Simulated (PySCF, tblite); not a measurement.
**C2H9B3O3: geometry, infrared bands and NMR shifts**

What infrared bands and NMR shifts should C2H9B3O3 (`BOB(COC)OB`) show?

Programs: tblite 0.8.0 and PySCF 2.14.0, with density-fitted response routines of our own. Each step states its level of theory. These are calculated values for one molecule in the gas phase, unless marked as measured. Atoms are numbered from 0 throughout.

## Step 1: The starting structure

17 atoms, charge 0, multiplicity 1; geometry from: force field or distance geometry start.

Bonds of the start (Å): B0–O1 1.45, O1–B2 1.50, B2–C3 1.58, C3–O4 1.38, O4–C5 1.37, B2–O6 1.44, O6–B7 1.47, B0–H8 1.20, B0–H9 1.19, C3–H10 1.13, C3–H11 1.10, C5–H12 1.11, C5–H13 1.12, C5–H14 1.13, B7–H15 1.17, B7–H16 1.19.

## Step 2: Optimising the geometry with GFN2-xTB

Job settings and geometry (Å):

```
{"job": {"kind": "relax", "xc": "GFN2-xTB", "basis": "xTB"}, "charge": 0, "multiplicity": 1}
B     -0.015800     2.538500     0.002000
O      0.651500     1.514100    -0.778800
B      0.630400     0.227300    -0.017300
C     -0.111700    -0.950800    -0.757400
O     -1.230900    -1.443000    -0.120300
C     -2.262900    -0.555500     0.064700
O      1.697200     0.067000     0.934900
B      2.482200    -1.158500     0.701400
H     -0.135400     3.611900    -0.509900
H     -0.239200     2.480300     1.165100
H      0.644600    -1.789200    -0.795000
H     -0.404100    -0.640800    -1.773100
H     -2.657200    -0.122900    -0.878900
H     -3.118200    -1.091100     0.544600
H     -2.021700     0.271000     0.789600
H      3.153200    -1.274400    -0.252200
H      2.931100    -1.671800     1.670800
```

Started as:

```sh
OMP_NUM_THREADS=1 python probes_run.py task.json out
```

One launch serves the whole session: the jobs run in the order shown.

Log:

```text
step      E/eV     max force
  0    -676.09774    4.727
  1    -677.10311    2.959
  2    -677.62776    2.461
  3    -677.75668    1.460
  4    -677.88639    0.787
  5    -677.92571    0.776
  6    -677.97672    0.551
  7    -678.01417    0.502
  8    -678.05962    0.608
  9    -678.10596    0.693
 10    -678.16335    0.632
 11    -678.22209    0.618
 12    -678.26686    0.489
 13    -678.29767    0.454
 14    -678.32318    0.332
 15    -678.33890    0.357
 16    -678.34955    0.288
 17    -678.35876    0.237
 18    -678.36611    0.233
 19    -678.37266    0.234
 20    -678.37880    0.193
 21    -678.38551    0.206
 22    -678.39238    0.247
 23    -678.39914    0.259
 24    -678.40613    0.237
 25    -678.41364    0.210
 26    -678.42108    0.268
 27    -678.42815    0.206
 28    -678.43428    0.165
 29    -678.43959    0.178
 30    -678.44433    0.188
 31    -678.44934    0.144
 32    -678.45405    0.129
 33    -678.45894    0.159
 34    -678.46339    0.175
 35    -678.46888    0.187
 36    -678.47422    0.173
 37    -678.47905    0.141
 38    -678.48192    0.130
 39    -678.48404    0.123
 40    -678.48571    0.094
 41    -678.48716    0.088
 42    -678.48828    0.073
 43    -678.48927    0.073
 44    -678.49028    0.072
 45    -678.49144    0.064
 46    -678.49267    0.075
 47    -678.49382    0.083
 48    -678.49484    0.068
 49    -678.49572    0.063
 50    -678.49639    0.059
 51    -678.49685    0.050
 52    -678.49721    0.052
 53    -678.49757    0.053
 54    -678.49792    0.045
 55    -678.49820    0.042
 56    -678.49842    0.040
 57    -678.49861    0.036
 58    -678.49879    0.038
 59    -678.49894    0.028
 60    -678.49905    0.028
 61    -678.49916    0.030
 62    -678.49930    0.029
 63    -678.49945    0.032
 64    -678.49961    0.030
 65    -678.49976    0.036
 66    -678.49997    0.037
 67    -678.50026    0.040
 68    -678.50062    0.045
 69    -678.50095    0.043
 70    -678.50118    0.037
 71    -678.50134    0.035
 72    -678.50147    0.032
 73    -678.50158    0.023
 74    -678.50165    0.017
 75    -678.50168    0.014
 76    -678.50172    0.014
 77    -678.50176    0.019
 78    -678.50182    0.021
 79    -678.50191    0.022
 80    -678.50200    0.023
 81    -678.50212    0.024
 82    -678.50226    0.028
 83    -678.50243    0.032
 84    -678.50257    0.026
 85    -678.50265    0.018
 86    -678.50271    0.018
 87    -678.50276    0.016
 88    -678.50281    0.015
 89    -678.50286    0.015
 90    -678.50292    0.020
 91    -678.50300    0.022
 92    -678.50313    0.023
 93    -678.50329    0.026
 94    -678.50342    0.028
 95    -678.50351    0.025
 96    -678.50359    0.021
 97    -678.50366    0.017
 98    -678.50371    0.011
 99    -678.50373    0.011
100    -678.50375    0.011
101    -678.50376    0.010
102    -678.50378    0.012
103    -678.50381    0.013
104    -678.50384    0.016
105    -678.50389    0.020
106    -678.50398    0.021
107    -678.50417    0.039
108    -678.50452    0.058
109    -678.50504    0.070
110    -678.50568    0.070
111    -678.50632    0.066
112    -678.50678    0.032
113    -678.50673    0.138
114    -678.50739    0.037
115    -678.50760    0.025
116    -678.50786    0.038
117    -678.50795    0.019
118    -678.50802    0.020
119    -678.50821    0.033
120    -678.50838    0.026
121    -678.50855    0.038
122    -678.50877    0.041
123    -678.50899    0.040
124    -678.50932    0.038
125    -678.50964    0.044
126    -678.51002    0.079
127    -678.51058    0.076
128    -678.51047    0.126
129    -678.51157    0.055
130    -678.51204    0.049
131    -678.51069    0.204
132    -678.51286    0.056
133    -678.51316    0.037
134    -678.51292    0.091
135    -678.51357    0.023
136    -678.51368    0.034
137    -678.51381    0.021
138    -678.51388    0.016
139    -678.51398    0.029
140    -678.51404    0.041
141    -678.51419    0.051
142    -678.51437    0.065
143    -678.51450    0.049
144    -678.51466    0.029
145    -678.51478    0.028
146    -678.51492    0.027
147    -678.51506    0.030
148    -678.51517    0.027
149    -678.51527    0.024
150    -678.51535    0.021
151    -678.51542    0.017
152    -678.51550    0.018
153    -678.51558    0.023
154    -678.51569    0.031
155    -678.51583    0.040
156    -678.51601    0.044
157    -678.51629    0.050
158    -678.51681    0.073
159    -678.51733    0.076
160    -678.51814    0.062
161    -678.51908    0.061
162    -678.52019    0.064
163    -678.52115    0.095
164    -678.51774    0.233
165    -678.52251    0.072
166    -678.52299    0.082
167    -678.52428    0.075
168    -678.52393    0.227
169    -678.52598    0.058
170    -678.52672    0.057
171    -678.52757    0.178
172    -678.52893    0.077
173    -678.53031    0.046
174    -678.53152    0.189
175    -678.53331    0.061
176    -678.53430    0.050
177    -678.52810    0.297
178    -678.53517    0.099
179    -678.53549    0.099
180    -678.53636    0.057
181    -678.53679    0.091
182    -678.53731    0.046
183    -678.53776    0.035
184    -678.53836    0.067
185    -678.53802    0.134
186    -678.53867    0.055
187    -678.53877    0.043
188    -678.53901    0.048
189    -678.53959    0.061
190    -678.54000    0.042
191    -678.54027    0.037
192    -678.54059    0.046
193    -678.54084    0.039
194    -678.54120    0.044
195    -678.54163    0.052
196    -678.54207    0.048
197    -678.54249    0.046
198    -678.54284    0.056
199    -678.54309    0.050
200    -678.54344    0.041
201    -678.54380    0.065
202    -678.54402    0.048
203    -678.54423    0.042
204    -678.54447    0.059
205    -678.54474    0.042
206    -678.54505    0.053
207    -678.54538    0.049
208    -678.54565    0.034
209    -678.54591    0.044
210    -678.54624    0.043
211    -678.54670    0.057
212    -678.54711    0.051
213    -678.54744    0.060
214    -678.54768    0.034
215    -678.54791    0.041
216    -678.54816    0.037
217    -678.54838    0.033
218    -678.54854    0.028
219    -678.54867    0.025
220    -678.54876    0.024
221    -678.54884    0.023
222    -678.54890    0.020
223    -678.54897    0.017
224    -678.54903    0.018
225    -678.54912    0.019
226    -678.54922    0.028
227    -678.54933    0.027
228    -678.54942    0.018
229    -678.54948    0.022
230    -678.54956    0.026
231    -678.54968    0.031
232    -678.54984    0.029
233    -678.55000    0.025
234    -678.55015    0.025
235    -678.55027    0.024
236    -678.55036    0.022
237    -678.55043    0.017
238    -678.55048    0.019
239    -678.55052    0.017
240    -678.55055    0.018
241    -678.55060    0.016
242    -678.55063    0.012
243    -678.55065    0.008
```

Step by step: (not every step is listed)

| step | energy from step 0 (eV) | largest force (eV/Å) |
| --- | --- | --- |
| 0 | 0.0000 | 4.7268 |
| 1 | -1.0054 | 2.9586 |
| 2 | -1.5300 | 2.4611 |
| 3 | -1.6589 | 1.4600 |
| 4 | -1.7886 | 0.7872 |
| 5 | -1.8280 | 0.7759 |
| 6 | -1.8790 | 0.5505 |
| 7 | -1.9164 | 0.5016 |
| 8 | -1.9619 | 0.6084 |
| 31 | -2.3516 | 0.1438 |
| 54 | -2.4002 | 0.0454 |
| 77 | -2.4040 | 0.0187 |
| 100 | -2.4060 | 0.0110 |
| 123 | -2.4112 | 0.0399 |
| 146 | -2.4172 | 0.0269 |
| 169 | -2.4282 | 0.0576 |
| 192 | -2.4428 | 0.0457 |
| 215 | -2.4502 | 0.0410 |
| 238 | -2.4527 | 0.0190 |
| 239 | -2.4528 | 0.0169 |
| 240 | -2.4528 | 0.0179 |
| 241 | -2.4529 | 0.0163 |
| 242 | -2.4529 | 0.0119 |
| 243 | -2.4529 | 0.0077 |

Close pairs (by a distance rule), those that changed most:

| bond | before (Å) | after (Å) | change (Å) |
| --- | --- | --- | --- |
| O6–B7 | 1.474 | 1.301 | -0.173 |
| O1–B2 | 1.495 | 1.326 | -0.169 |
| B0–O1 | 1.451 | 1.301 | -0.149 |
| B2–O6 | 1.439 | 1.322 | -0.117 |
| B2–C3 | 1.577 | 1.632 | +0.055 |
| C3–O4 | 1.379 | 1.420 | +0.042 |
| C3–H10 | 1.130 | 1.094 | -0.036 |
| C5–H14 | 1.126 | 1.096 | -0.030 |

The next job starts from the end point, and lists it.

## Step 3: Vibrational analysis with GFN2-xTB

Job settings and geometry (Å):

```
{"job": {"kind": "ir", "xc": "GFN2-xTB", "basis": "xTB"}, "charge": 0, "multiplicity": 1}
B      0.668102     3.037952    -0.514140
O      0.572676     1.744415    -0.409088
B      0.473708     0.425551    -0.307238
C     -0.636358    -0.361057    -1.208201
O     -1.030054    -1.628930    -0.703337
C     -1.772583    -1.548830     0.484717
O      1.274028    -0.255130     0.494991
B      2.010732    -1.010305     1.256352
H      1.368656     3.506169    -1.341860
H      0.043184     3.728787     0.212749
H     -0.218900    -0.574926    -2.196747
H     -1.528407     0.266358    -1.364039
H     -2.699934    -0.979743     0.333175
H     -2.016990    -2.571978     0.764528
H     -1.199317    -1.076473     1.290323
H      3.022689    -1.449123     0.835832
H      1.661770    -1.240708     2.362072
```

Log:

```text
mode    cm-1     km/mol
  1      35.3      1.07
  2      74.4      0.14
  3      78.3      0.06
  4      92.2      0.34
  5      98.0      2.54
  6     127.0      4.25
  7     181.9      0.02
  8     244.4      6.54
  9     296.1      0.03
 10     311.5      0.18
 11     338.0      0.82
 12     411.9     17.93
 13     435.6      3.61
 14     506.0     27.79
 15     652.6      2.68
 16     844.8     44.58
 17     887.8     46.45
 18     891.0    174.90
 19     951.6      1.05
 20     955.0     38.12
 21     958.5    113.93
 22    1038.1     71.72
 23    1089.1    133.22
 24    1109.3     44.17
 25    1133.9     14.99
 26    1139.9     19.38
 27    1227.6      3.35
 28    1245.6     22.25
 29    1256.7      6.36
 30    1295.6      5.32
 31    1406.3      0.45
 32    1449.5      5.59
 33    1468.3      6.00
 34    1489.9      1.53
 35    1545.8    281.01
 36    1560.3   1052.75
 37    2519.0    234.52
 38    2525.3    172.42
 39    2530.6    150.54
 40    2537.7    214.76
 41    2847.7     66.75
 42    2886.1     62.98
 43    2927.1     42.74
 44    2954.8     28.17
 45    3025.2     19.00
```

Which atoms move in the most intense modes:

| cm⁻¹ | km/mol | atoms |
| --- | --- | --- |
| 891 | 174.9 | H9 23 %, H8 23 %, B0 16 %, H16 14 % |
| 1089 | 133.2 | B2 39 %, H16 11 %, H15 10 % |
| 1546 | 281.0 | O1 48 %, B0 24 %, O6 11 % |
| 1560 | 1052.8 | O6 45 %, B2 22 %, B7 20 % |
| 2519 | 234.5 | H16 76 %, H9 11 % |
| 2525 | 172.4 | H9 65 %, H8 15 %, H16 15 % |
| 2531 | 150.5 | H8 70 %, H9 17 %, B0 10 % |
| 2538 | 214.8 | H15 86 % |

## Step 4: Nuclear shieldings: PBE0/pcSseg-1

Same as in step 3 but for these lines:

```diff
@@ -1,2 +1,2 @@
-{"job": {"kind": "ir", "xc": "GFN2-xTB", "basis": "xTB"}, "charge": 0, "multiplicity": 1}
+{"job": {"kind": "nmr", "xc": "PBE0", "basis": "pcSseg-1"}, "charge": 0, "multiplicity": 1}
 B      0.668102     3.037952    -0.514140
```

Level: GIAO PBE0/pcSseg-1 NMR shielding, non-relativistic, gas phase.

Log:

```text
coarse grid: 14272 points
cycle   1  E = -381.2593708962  dE =  1.055e+00  |g| = 9.123e-01  |ddm| = 3.405e+00
cycle   2  E = -381.0624843792  dE =  1.969e-01  |g| = 1.390e+00  |ddm| = 1.516e+00
cycle   3  E = -381.4045251060  dE = -3.420e-01  |g| = 8.561e-02  |ddm| = 1.013e+00
cycle   4  E = -381.4058885188  dE = -1.363e-03  |g| = 3.514e-02  |ddm| = 8.372e-02
cycle   5  E = -381.4061641550  dE = -2.756e-04  |g| = 9.501e-03  |ddm| = 3.155e-02
cycle   6  E = -381.4061771602  dE = -1.301e-05  |g| = 4.187e-03  |ddm| = 7.919e-03
cycle   7  E = -381.4061801602  dE = -3.000e-06  |g| = 3.544e-04  |ddm| = 2.303e-03
final grid: 138016 points
cycle   8  E = -381.4848096973  dE = -5.355e-05  |g| = 1.497e-02  |ddm| = 2.572e-02
cycle   9  E = -381.4847670040  dE =  4.269e-05  |g| = 2.201e-02  |ddm| = 1.835e-02
cycle  10  E = -381.4848497691  dE = -8.277e-05  |g| = 1.242e-03  |ddm| = 1.174e-02
cycle  11  E = -381.4848501506  dE = -3.814e-07  |g| = 2.415e-04  |ddm| = 1.397e-03
cycle  12  E = -381.4848501628  dE = -1.226e-08  |g| = 7.281e-05  |ddm| = 2.328e-04
cycle  13  E = -381.4848501638  dE = -9.750e-10  |g| = 4.128e-05  |ddm| = 7.218e-05
cycle  14  E = -381.4848501641  dE = -2.881e-10  |g| = 6.898e-06  |ddm| = 2.330e-05
converged SCF energy = -381.4848501641

GIAO shielding tensors (ppm)
atom      isotropic    diamagn.    paramagn.     s11        s22        s33       span
  0 B       58.838     194.707    -135.869      8.753     57.706    110.055    101.302
  1 O       64.731     390.105    -325.374    -49.080     35.277    207.996    257.076
  2 B       78.932     199.879    -120.946     56.244     79.426    101.127     44.883
  3 C      119.865     250.254    -130.389     88.547     95.460    175.587     87.041
  4 O      331.055     393.823     -62.768    310.668    324.255    358.243     47.575
  5 C      124.908     246.792    -121.884     94.020     98.052    182.651     88.632
  6 O       69.503     390.160    -320.658    -49.958     51.358    207.108    257.066
  7 B       58.750     195.912    -137.162      8.215     57.634    110.402    102.188
  8 H       26.329      29.332      -3.003     25.584     26.204     27.198      1.614
  9 H       26.284      30.248      -3.963     25.560     26.222     27.071      1.511
 10 H       27.676      29.833      -2.157     23.648     26.611     32.770      9.122
 11 H       28.570      31.536      -2.966     24.266     28.497     32.947      8.681
 12 H       28.535      29.756      -1.221     25.112     26.225     34.266      9.154
 13 H       27.838      28.799      -0.961     24.172     25.104     34.237     10.065
 14 H       28.433      32.054      -3.621     24.360     27.975     32.965      8.605
 15 H       26.269      29.828      -3.558     25.483     25.988     27.337      1.855
 16 H       26.243      30.766      -4.523     25.523     25.934     27.271      1.748
```

Run time: 43 s. Hardware: 1 thread of Arm Neoverse N1, shared host; peak memory 0.82 GiB.

Shifts follow as δ = σ(reference) − σ, with reference shieldings (ppm) from runs at the same level and on the same kind of geometry: ¹H TMS 31.72, ¹³C TMS 186.9, ¹⁷O H2O 336.1, ¹¹B BF3·OEt2 100.1. The references are single molecules in the gas phase, so shifts against H2O, NH3, PH3, H3PO4 or CFCl3 are not on the usual liquid scales and can be off by tens of ppm. Atoms listed in one row are averaged.

| atoms | environment | σ (ppm) | δ (ppm) | δ scaled to CDCl3 |
| --- | --- | --- | --- | --- |
| C3 | sp3 CH2 bonded to B and O | 119.9 | 67.1 | 63.5 |
| C5 | methyl carbon bonded to O | 124.9 | 62.0 | 58.6 |
| H8, H9, H15, H16 | hydrogen on a boron bonded to O | 26.28 | 5.44 | – |
| H10, H11 | hydrogen on an sp3 CH2 bonded to B and O | 28.12 | 3.59 | 3.49 |
| H12, H13, H14 | hydrogen on a methyl carbon bonded to O | 28.27 | 3.45 | 3.36 |
| B0, B7 | boron bonded to O, 2 H | 58.8 | 41.3 | – |
| B2 | boron bonded to C, 2 O | 78.9 | 21.1 | – |
| O1, O6 | oxygen bonded to 2 B | 67.1 | 269.0 | – |
| O4 | ether oxygen | 331.1 | 5.0 | – |

The scaled column applies a straight-line fit of computed shieldings to shifts measured in CDCl3 (root-mean-square error 0.16 ppm for H, 1.9 ppm for C).

Charges from the same density, by scheme (e):

| atoms | Mulliken | IAO | Hirshfeld | ESP fit |
| --- | --- | --- | --- | --- |
| B0, B7 | 0.24 | 0.17 | 0.19 | 0.40 |
| O1, O6 | -0.35 | -0.34 | -0.17 | -0.26 |
| B2 | 0.58 | 0.50 | 0.28 | 0.41 |
| C3 | -0.15 | -0.22 | -0.07 | -0.17 |
| O4 | -0.52 | -0.39 | -0.15 | -0.32 |
| C5 | -0.04 | -0.20 | -0.04 | -0.10 |

Mayer bond orders: B0–O1 1.22, O1–B2 1.08, B2–C3 0.96, C3–O4 0.91, O4–C5 0.94, B2–O6 1.09, O6–B7 1.22.

## Step 5: Summary of results

```
                                                                    quantity                   value
                                   strongest single infrared mode (GFN2-xTB)  1560 cm⁻¹, 1053 km/mol
                                                zero-point energy (GFN2-xTB)           76.6 kcal/mol
                                      ¹³C shifts against TMS (PBE0/pcSseg-1)          67.1, 62.0 ppm
      ¹H shifts against TMS (PBE0/pcSseg-1, means over atoms taken as alike)    5.44, 3.59, 3.45 ppm
¹¹B shifts against BF3·OEt2 (PBE0/pcSseg-1, means over atoms taken as alike)          41.3, 21.1 ppm
     ¹⁷O shifts against H2O (PBE0/pcSseg-1, means over atoms taken as alike)          269.0, 5.0 ppm
```

What this shows: Over 243 steps the energy fell by 2.453 eV; of the close pairs, O6–B7 changed most, 1.474 to 1.301 Å. No mode is imaginary among the 45: a minimum at this level. The strongest single mode, at 1560 cm⁻¹, has its largest shares on O6, B2 and B7 (the list is cut at 3 atoms). GFN2-xTB is a fitted tight-binding method: band positions and strengths are rough. Its intensities can rank the bands wrongly. At PBE0/pcSseg-1: The largest span, 257 ppm, is at O1, O6, where the paramagnetic term is -323 ppm.
